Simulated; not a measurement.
# CuMo3: one candidate of a structure search

Where does this trial cell of CuMo3 go when cell and atoms are let free?

Method: DFT PBE, scalar-relativistic, plane waves, PAW.

1 further run of the same task is left out (it didn't finish).

## (1) The starting structure

It takes space group Fm-3m (No. 225, cubic). Conventional cell: a = 6.713 Å, b = 6.713 Å, c = 6.713 Å, α = 90.00°, β = 90.00°, γ = 90.00°. Cu (site symmetry m-3m) has 8 Mo at 2.91 Å as nearest neighbours. Around Mo (site symmetry -43m) lie 4 Cu at 2.91 Å and 4 Mo at 2.91 Å. Mo (site symmetry m-3m) has 8 Mo at 2.91 Å as nearest neighbours.

As a file:

```xyz
4
Lattice="0.0000 3.3567 3.3567 3.3567 0.0000 3.3567 3.3567 3.3567 0.0000" Properties=species:S:1:pos:R:3 pbc="T T T"
Cu    0.0000    0.0000    0.0000
Mo    1.6784    1.6784    1.6784
Mo    5.0351    5.0351    5.0351
Mo    3.3567    3.3567    3.3567
```

Recipe of the guess: species swapped into a database cell of Li3Sn (Fm-3m, No. 225), with Mo on the Li sites and Cu on the Sn sites. The dimensions are guesses.

## (2) Probe: one point on a coarse mesh

input.yaml reads:

```yaml
crystal:
  lattice:
    - [0.0, 3.35671329, 3.35671329]
    - [3.35671329, 0.0, 3.35671329]
    - [3.35671329, 3.35671329, 0.0]
  atoms:
    - { symbol: Cu, position: [0.0, 0.0, 0.0] }
    - { symbol: Mo, position: [0.25, 0.25, 0.25] }
    - { symbol: Mo, position: [0.75, 0.75, 0.75] }
    - { symbol: Mo, position: [0.5, 0.5, 0.5] }
basis:
  ecutwfc: 420
kpoints:
  mp_grid: { grid: [4, 4, 4] }
hamiltonian:
  xc: pbe
scf:
  occupations: { method: gaussian, width: 0.1 }
  lower_state_search: "off"
output:
  forces: true
  stress: true
  eigenvalues: true
```

On the command line:

```bash
$ dft run input.yaml --threads 1 --pin off --max-ram 2560MiB --backend cpu --events-out ev --progress --plain --runs-dir out
```

Standard output, shortened:

```text
Warning: RAYON_NUM_THREADS=1 ignored (pool sized by the plan → 1); use --threads N
[...]
Pseudopotentials: kind: paw
Pseudopotential: Cu, paw, valence charge 19, recommended cutoff 420 eV (normal), Cu.paw
Pseudopotential: Mo, paw, valence charge 14, recommended cutoff 420 eV (normal), Mo.paw
Functional definition: PBE
[...]
Crystal: 4 atoms, lattice volume = 75.644 Å³
Basis set: ecut = 420 eV, 1459 PW (Γ), exchange–correlation on 64×64×64 points (8 copies of the dense FFT grid, shifted against one another)
Bands: 37, of which v1, the nominal top of the filled ones, is band 31 counted from 1 (30 counted from 0)
Symmetry: 48 space group operations
Space group: Fm-3m (ITA 225), of the structure as read, at distance tolerance 4.2e-5 Å
[...]
SCF converged after 6 iterations
Free energy (F): -21490.167596 eV
[...]
E sigma→0 (E₀):  -21490.153726 eV
Entropy (-TS):   -0.027740 eV (-6.935 meV/atom)
Fermi energy:    14.661950 eV
[...]
--- Forces (eV/Å), atoms counted from 1 ---
  atom   1  Cu    -0.00000000     0.00000000    -0.00000000
  atom   2  Mo     0.00000000     0.00000000     0.00000000
  atom   3  Mo     0.00000000     0.00000000    -0.00000000
  atom   4  Mo     0.00000000     0.00000000     0.00000000
[...]
--- Stress (GPa, compression-positive) ---
      -30.976259      -0.000000      -0.000000
        0.000000     -30.976259       0.000000
        0.000000      -0.000000     -30.976259
  P = ⅓ Tr σ = -30.9763 GPa (-309.763 kbar)
--- Band table (eV; the first three rows and the last of 8) ---
[...]
```

Wall time 1.5 s (1 thread of Arm Neoverse V1, shared host); peak memory 0.32 GiB.

From the probe: pressure -31.0 GPa, largest force 0.00 eV/Å, gap on this mesh none (metal). A guess like this is first relaxed loosely on the coarse mesh.

[end of part 1 of 4]
